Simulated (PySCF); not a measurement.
# C₂H₈O₂Si: core binding energies at several levels of theory, part 3 of 4

PySCF 2.14.0. Atoms count from 0.

## (8) Core holes by ΔSCF: SCAN, X2C

The job: settings as JSON, then the geometry in Å.

```
{"job": {"kind": "xps", "basis": "pcX-1"}, "charge": 0, "multiplicity": 1}
C     -1.659500     0.169352    -0.846365
O     -0.669830    -0.813941    -0.691185
C     -0.231045    -0.978170     0.612754
O      0.534995     0.095008     1.065266
Si     1.844738     0.664408     0.184491
H     -1.309560     1.163930    -0.520050
H     -1.915415     0.216398    -1.912988
H     -2.570764    -0.084552    -0.272389
H      0.358962    -1.912319     0.614655
H     -1.083899    -1.081067     1.311219
H      2.637965     1.493834     1.131581
H      1.415461     1.511343    -0.967904
H      2.664710    -0.480397    -0.318363
```

With the program's defaults for keys left out, this is: delta-SCF UKS SCAN, pcX-1 on the ionised atom, pcseg-1 elsewhere, spin-free X2C.

Log:

```text
ground state, core basis on atom 0 (C), 124 functions
  cycle   1  E = -521.39021169  |g| = 7.32e-01
  cycle   2  E = -521.16355433  |g| = 1.30e+00
  cycle   3  E = -521.48892087  |g| = 1.13e-01
  cycle   4  E = -521.49059152  |g| = 7.52e-02
  cycle   5  E = -521.49165726  |g| = 1.62e-02
  cycle   6  E = -521.49169917  |g| = 6.09e-03
  cycle   7  E = -521.49170659  |g| = 7.33e-04
  cycle   8  E = -521.49170616  |g| = 1.61e-04
  E(ground) = -521.53443861 Eh
hole in C 1s of atom 0
  cycle   1  E = -510.20413446  |g| = 1.50e+00
  cycle   2  E = -508.41121319  |g| = 2.29e+00
  cycle   3  E = -510.52001500  |g| = 7.47e-01
  cycle   4  E = -510.66941818  |g| = 4.59e-01
  cycle   5  E = -510.74458130  |g| = 9.83e-02
  cycle   6  E = -510.74792034  |g| = 3.11e-02
  cycle   7  E = -510.74831924  |g| = 9.84e-03
  cycle   8  E = -510.74836361  |g| = 4.47e-03
  cycle   9  E = -510.74837757  |g| = 2.38e-03
  cycle  10  E = -510.74838083  |g| = 1.08e-03
  cycle  11  E = -510.74838254  |g| = 2.45e-04
  E(ion) = -510.79016580 Eh   <S^2> = 0.7720   hole on atom = 1.000   binding energy = 292.367 eV
ground state, core basis on atom 1 (O), 124 functions
  cycle   1  E = -521.49360424  |g| = 3.96e-02
  cycle   2  E = -521.49341519  |g| = 4.38e-02
  cycle   3  E = -521.49390596  |g| = 4.24e-03
  cycle   4  E = -521.49390765  |g| = 2.63e-03
  cycle   5  E = -521.49391141  |g| = 3.68e-04
  E(ground) = -521.53450112 Eh
hole in O 1s of atom 1
  cycle   1  E = -500.88409678  |g| = 2.22e+00
  cycle   2  E = -500.16542225  |g| = 2.33e+00
  cycle   3  E = -501.55544848  |g| = 6.21e-01
  cycle   4  E = -501.61047766  |g| = 4.59e-01
  cycle   5  E = -501.68928656  |g| = 7.04e-02
  cycle   6  E = -501.69101785  |g| = 1.60e-02
  cycle   7  E = -501.69112545  |g| = 6.19e-03
  cycle   8  E = -501.69114270  |g| = 1.04e-03
  cycle   9  E = -501.69114318  |g| = 3.07e-04
  E(ion) = -501.73374022 Eh   <S^2> = 0.7620   hole on atom = 1.000   binding energy = 538.806 eV
ground state, core basis on atom 2 (C), 124 functions
  cycle   1  E = -521.49124533  |g| = 3.40e-02
  cycle   2  E = -521.49102252  |g| = 4.48e-02
  cycle   3  E = -521.49144624  |g| = 6.77e-03
  cycle   4  E = -521.49144834  |g| = 5.51e-03
  cycle   5  E = -521.49145517  |g| = 5.59e-04
  cycle   6  E = -521.49145548  |g| = 2.37e-04
  E(ground) = -521.53378697 Eh
hole in C 1s of atom 2
  cycle   1  E = -510.14872223  |g| = 1.50e+00
  cycle   2  E = -508.51912832  |g| = 2.36e+00
  cycle   3  E = -510.62327369  |g| = 4.02e-01
  cycle   4  E = -510.66536962  |g| = 2.74e-01
  cycle   5  E = -510.68920322  |g| = 1.24e-01
  cycle   6  E = -510.69505039  |g| = 2.31e-02
  cycle   7  E = -510.69526797  |g| = 8.49e-03
  cycle   8  E = -510.69530384  |g| = 3.74e-03
  cycle   9  E = -510.69531516  |g| = 2.00e-03
  cycle  10  E = -510.69531758  |g| = 7.52e-04
  cycle  11  E = -510.69531908  |g| = 1.62e-04
  E(ion) = -510.73667346 Eh   <S^2> = 0.7736   hole on atom = 1.000   binding energy = 293.804 eV
ground state, core basis on atom 3 (O), 124 functions
  cycle   1  E = -521.49500282  |g| = 4.21e-02
  cycle   2  E = -521.49472073  |g| = 5.08e-02
  cycle   3  E = -521.49533914  |g| = 7.80e-03
  cycle   4  E = -521.49534185  |g| = 6.99e-03
  cycle   5  E = -521.49535170  |g| = 5.74e-04
  cycle   6  E = -521.49535156  |g| = 2.10e-04
  E(ground) = -521.53543499 Eh
hole in O 1s of atom 3
  cycle   1  E = -500.89880231  |g| = 2.22e+00
  cycle   2  E = -500.12194349  |g| = 2.36e+00
  cycle   3  E = -501.55060947  |g| = 6.68e-01
  cycle   4  E = -501.62626384  |g| = 4.84e-01
  cycle   5  E = -501.71292145  |g| = 7.02e-02
  cycle   6  E = -501.71458332  |g| = 1.98e-02
  cycle   7  E = -501.71475841  |g| = 6.17e-03
  cycle   8  E = -501.71477436  |g| = 1.04e-03
  cycle   9  E = -501.71477497  |g| = 3.97e-04
  E(ion) = -501.75581935 Eh   <S^2> = 0.7618   hole on atom = 1.000   binding energy = 538.231 eV
ground state, core basis on atom 4 (Si), 136 functions
  cycle   1  E = -521.59073292  |g| = 1.84e-01
  cycle   2  E = -521.59069901  |g| = 4.78e-02
  cycle   3  E = -521.59041224  |g| = 5.46e-02
  cycle   4  E = -521.59090885  |g| = 1.39e-02
  cycle   5  E = -521.59094026  |g| = 1.81e-03
  cycle   6  E = -521.59094077  |g| = 3.81e-04
  E(ground) = -521.59190061 Eh
hole in Si 1s of atom 4
  cycle   1  E = -452.64633096  |g| = 4.35e+00
  cycle   2  E = -452.06491532  |g| = 2.33e+00
  cycle   3  E = -452.79317505  |g| = 1.34e+00
  cycle   4  E = -453.62985665  |g| = 3.91e-01
  cycle   5  E = -453.64614228  |g| = 3.34e-01
  cycle   6  E = -453.68770581  |g| = 8.61e-02
  cycle   7  E = -453.69058657  |g| = 2.35e-02
  cycle   8  E = -453.69079728  |g| = 7.72e-03
  cycle   9  E = -453.69082184  |g| = 1.92e-03
  cycle  10  E = -453.69082457  |g| = 4.23e-04
  E(ion) = -453.69960151 Eh   <S^2> = 0.7522   hole on atom = 1.000   binding energy = 1847.444 eV
hole in Si 2p of atom 4
  cycle   1  E = -517.30301085  |g| = 1.22e+00
  cycle   2  E = -516.88572033  |g| = 1.27e+00
  cycle   3  E = -517.47984102  |g| = 5.44e-01
  cycle   4  E = -517.60587316  |g| = 1.36e-01
  cycle   5  E = -517.61050647  |g| = 9.18e-02
  cycle   6  E = -517.61345041  |g| = 3.82e-02
  cycle   7  E = -517.61402504  |g| = 8.33e-03
  cycle   8  E = -517.61405145  |g| = 2.49e-03
  cycle   9  E = -517.61405387  |g| = 4.45e-04
  E(ion) = -517.62585087 Eh   <S^2> = 0.7514   hole on atom = 1.003   binding energy = 107.922 eV
  2p3/2 = 107.669 eV   2p1/2 = 108.291 eV
```

Wall time 45 s (1 thread of Arm Neoverse N1, shared host); peak memory 0.52 GiB.

Binding energies by hole, beside the orbital energy of the ground state; the difference holds orbital relaxation and, for a density functional, its self-interaction error:

| hole | stands for | environment | ΔSCF (eV; 2p as the shell's mean) | −ε (eV) | ⟨S²⟩ |
| --- | --- | --- | --- | --- | --- |
| C1s on C0 | C0 | methyl carbon bonded to O | 292.37 | 274.8 | 0.772 |
| O1s on O1 | O1 | ether oxygen | 538.81 | 516.8 | 0.762 |
| C1s on C2 | C2 | sp3 carbon bearing two oxygens | 293.80 | 276.3 | 0.774 |
| O1s on O3 | O3 | oxygen bonded to C, Si | 538.23 | 516.4 | 0.762 |
| Si1s on Si4 | Si4 | silicon bonded to O, 3 H | 1847.44 | 1793.9 | 0.752 |
| Si2p on Si4 | Si4 | silicon bonded to O, 3 H | 107.88 | 96.7 | 0.751 |

With the spin-orbit splitting: Si4 2p3/2 107.67, 2p1/2 108.29 eV. The table gives each 2p level as the mean over the whole 2p shell (two parts 2p3/2, one part 2p1/2), which differs a little from the single hole in the log.

## (9) X-ray photoelectron lines: SCAN, X2C

Same as in step 8 but for these lines:

```diff
@@ -1,2 +1,2 @@
-{"job": {"kind": "xps", "basis": "pcX-1"}, "charge": 0, "multiplicity": 1}
+{"job": {"kind": "xps", "basis": "def2-TZVP"}, "charge": 0, "multiplicity": 1}
 C     -1.659500     0.169352    -0.846365
```

With the program's defaults for keys left out, this is: delta-SCF UKS SCAN, def2-TZVP on the ionised atom, pcseg-1 elsewhere, spin-free X2C.

Log:

```text
ground state, core basis on atom 0 (C), 131 functions
  cycle   1  E = -521.40900999  |g| = 7.35e-01
  cycle   2  E = -521.17509688  |g| = 1.31e+00
  cycle   3  E = -521.50924474  |g| = 1.11e-01
  cycle   4  E = -521.51095002  |g| = 7.14e-02
  cycle   5  E = -521.51192212  |g| = 1.76e-02
  cycle   6  E = -521.51197296  |g| = 6.49e-03
  cycle   7  E = -521.51198309  |g| = 7.64e-04
  cycle   8  E = -521.51198316  |g| = 1.73e-04
  E(ground) = -521.55510760 Eh
hole in C 1s of atom 0
  cycle   1  E = -510.22416749  |g| = 1.46e+00
  cycle   2  E = -508.45532846  |g| = 2.15e+00
  cycle   3  E = -510.50517421  |g| = 7.73e-01
  cycle   4  E = -510.67725750  |g| = 4.53e-01
  cycle   5  E = -510.75210264  |g| = 9.66e-02
  cycle   6  E = -510.75542267  |g| = 3.01e-02
  cycle   7  E = -510.75583668  |g| = 8.98e-03
  cycle   8  E = -510.75587865  |g| = 4.16e-03
  cycle   9  E = -510.75589220  |g| = 2.75e-03
  cycle  10  E = -510.75589855  |g| = 1.21e-03
  cycle  11  E = -510.75589847  |g| = 2.70e-04
  E(ion) = -510.79777812 Eh   <S^2> = 0.7710   hole on atom = 1.000   binding energy = 292.722 eV
ground state, core basis on atom 1 (O), 131 functions
  cycle   1  E = -521.53658061  |g| = 3.67e-02
  cycle   2  E = -521.53615838  |g| = 5.89e-02
  cycle   3  E = -521.53679773  |g| = 8.38e-03
  cycle   4  E = -521.53680505  |g| = 3.42e-03
  cycle   5  E = -521.53680721  |g| = 9.70e-04
  cycle   6  E = -521.53680736  |g| = 2.51e-04
  E(ground) = -521.57815652 Eh
hole in O 1s of atom 1
  cycle   1  E = -500.91977818  |g| = 2.14e+00
  cycle   2  E = -500.21951049  |g| = 2.14e+00
  cycle   3  E = -501.54617887  |g| = 6.76e-01
  cycle   4  E = -501.63998739  |g| = 4.38e-01
  cycle   5  E = -501.71068925  |g| = 7.71e-02
  cycle   6  E = -501.71288484  |g| = 1.53e-02
  cycle   7  E = -501.71298755  |g| = 5.00e-03
  cycle   8  E = -501.71300010  |g| = 9.34e-04
  cycle   9  E = -501.71300037  |g| = 3.41e-04
  E(ion) = -501.75581681 Eh   <S^2> = 0.7618   hole on atom = 1.000   binding energy = 539.393 eV
ground state, core basis on atom 2 (C), 131 functions
  cycle   1  E = -521.51468669  |g| = 5.64e-02
  cycle   2  E = -521.51348232  |g| = 9.88e-02
  cycle   3  E = -521.51521526  |g| = 7.34e-03
  cycle   4  E = -521.51522263  |g| = 4.27e-03
  cycle   5  E = -521.51522618  |g| = 5.52e-04
  cycle   6  E = -521.51522718  |g| = 8.85e-05
  E(ground) = -521.55783369 Eh
hole in C 1s of atom 2
  cycle   1  E = -510.17330167  |g| = 1.47e+00
  cycle   2  E = -508.60134647  |g| = 2.22e+00
  cycle   3  E = -510.62082571  |g| = 4.32e-01
  cycle   4  E = -510.68009934  |g| = 2.59e-01
  cycle   5  E = -510.70099938  |g| = 1.22e-01
  cycle   6  E = -510.70671385  |g| = 2.26e-02
  cycle   7  E = -510.70693800  |g| = 7.97e-03
  cycle   8  E = -510.70697316  |g| = 3.71e-03
  cycle   9  E = -510.70698431  |g| = 2.30e-03
  cycle  10  E = -510.70698809  |g| = 7.51e-04
  cycle  11  E = -510.70698870  |g| = 1.79e-04
  E(ion) = -510.74837715 Eh   <S^2> = 0.7725   hole on atom = 1.000   binding energy = 294.140 eV
ground state, core basis on atom 3 (O), 131 functions
  cycle   1  E = -521.53994978  |g| = 5.36e-02
  cycle   2  E = -521.53869165  |g| = 9.83e-02
  cycle   3  E = -521.54044420  |g| = 1.00e-02
  cycle   4  E = -521.54045950  |g| = 3.20e-03
  cycle   5  E = -521.54046288  |g| = 1.20e-03
  cycle   6  E = -521.54046354  |g| = 2.94e-04
  E(ground) = -521.58102595 Eh
hole in O 1s of atom 3
  cycle   1  E = -500.93736165  |g| = 2.14e+00
  cycle   2  E = -500.19297843  |g| = 2.15e+00
  cycle   3  E = -501.54082529  |g| = 7.22e-01
  cycle   4  E = -501.66117750  |g| = 4.54e-01
  cycle   5  E = -501.73606439  |g| = 8.04e-02
  cycle   6  E = -501.73838697  |g| = 1.89e-02
  cycle   7  E = -501.73854469  |g| = 5.27e-03
  cycle   8  E = -501.73855816  |g| = 9.88e-04
  cycle   9  E = -501.73855886  |g| = 4.07e-04
  E(ion) = -501.77972179 Eh   <S^2> = 0.7617   hole on atom = 1.000   binding energy = 538.821 eV
ground state, core basis on atom 4 (Si), 133 functions
  cycle   1  E = -521.54015714  |g| = 1.02e-01
  cycle   2  E = -521.53632841  |g| = 1.74e-01
  cycle   3  E = -521.54169797  |g| = 2.11e-02
  cycle   4  E = -521.54177040  |g| = 5.32e-03
  cycle   5  E = -521.54177372  |g| = 1.43e-03
  cycle   6  E = -521.54177511  |g| = 3.66e-04
  E(ground) = -521.54352786 Eh
hole in Si 1s of atom 4
  cycle   1  E = -452.57906212  |g| = 2.95e+00
  cycle   2  E = -451.68075949  |g| = 2.04e+00
  cycle   3  E = -452.66131296  |g| = 1.28e+00
  cycle   4  E = -453.45512030  |g| = 2.97e-01
  cycle   5  E = -453.46502466  |g| = 3.15e-01
  cycle   6  E = -453.50144552  |g| = 7.92e-02
  cycle   7  E = -453.50398200  |g| = 1.81e-02
  cycle   8  E = -453.50410933  |g| = 5.86e-03
  cycle   9  E = -453.50412532  |g| = 1.46e-03
  cycle  10  E = -453.50412645  |g| = 4.08e-04
  E(ion) = -453.51340154 Eh   <S^2> = 0.7520   hole on atom = 1.000   binding energy = 1851.194 eV
hole in Si 2p of atom 4
  cycle   1  E = -517.25467032  |g| = 1.18e+00
  cycle   2  E = -516.57010334  |g| = 1.36e+00
  cycle   3  E = -517.36629803  |g| = 6.57e-01
  cycle   4  E = -517.55082759  |g| = 1.44e-01
  cycle   5  E = -517.55688127  |g| = 1.13e-01
  cycle   6  E = -517.56121881  |g| = 4.74e-02
  cycle   7  E = -517.56210546  |g| = 1.01e-02
  cycle   8  E = -517.56214504  |g| = 2.64e-03
  cycle   9  E = -517.56214836  |g| = 4.56e-04
  E(ion) = -517.57582791 Eh   <S^2> = 0.7514   hole on atom = 1.003   binding energy = 107.967 eV
  2p3/2 = 107.723 eV   2p1/2 = 108.335 eV
```

Run time: 50 s. Hardware: 1 thread of Arm Neoverse N1, shared host; peak memory 0.52 GiB.

Binding energies by hole, beside the orbital energy of the ground state; the difference holds orbital relaxation and, for a density functional, its self-interaction error:

| hole | stands for | environment | ΔSCF (eV; 2p as the shell's mean) | −ε (eV) | ⟨S²⟩ |
| --- | --- | --- | --- | --- | --- |
| C1s on C0 | C0 | methyl carbon bonded to O | 292.72 | 274.8 | 0.771 |
| O1s on O1 | O1 | ether oxygen | 539.39 | 517.0 | 0.762 |
| C1s on C2 | C2 | sp3 carbon bearing two oxygens | 294.14 | 276.3 | 0.773 |
| O1s on O3 | O3 | oxygen bonded to C, Si | 538.82 | 516.6 | 0.762 |
| Si1s on Si4 | Si4 | silicon bonded to O, 3 H | 1851.19 | 1794.8 | 0.752 |
| Si2p on Si4 | Si4 | silicon bonded to O, 3 H | 107.93 | 96.7 | 0.751 |

With the spin-orbit splitting: Si4 2p3/2 107.72, 2p1/2 108.34 eV. The table gives each 2p level as the mean over the whole 2p shell (two parts 2p3/2, one part 2p1/2), which differs a little from the single hole in the log.

(Continued in part 4 of 4.)
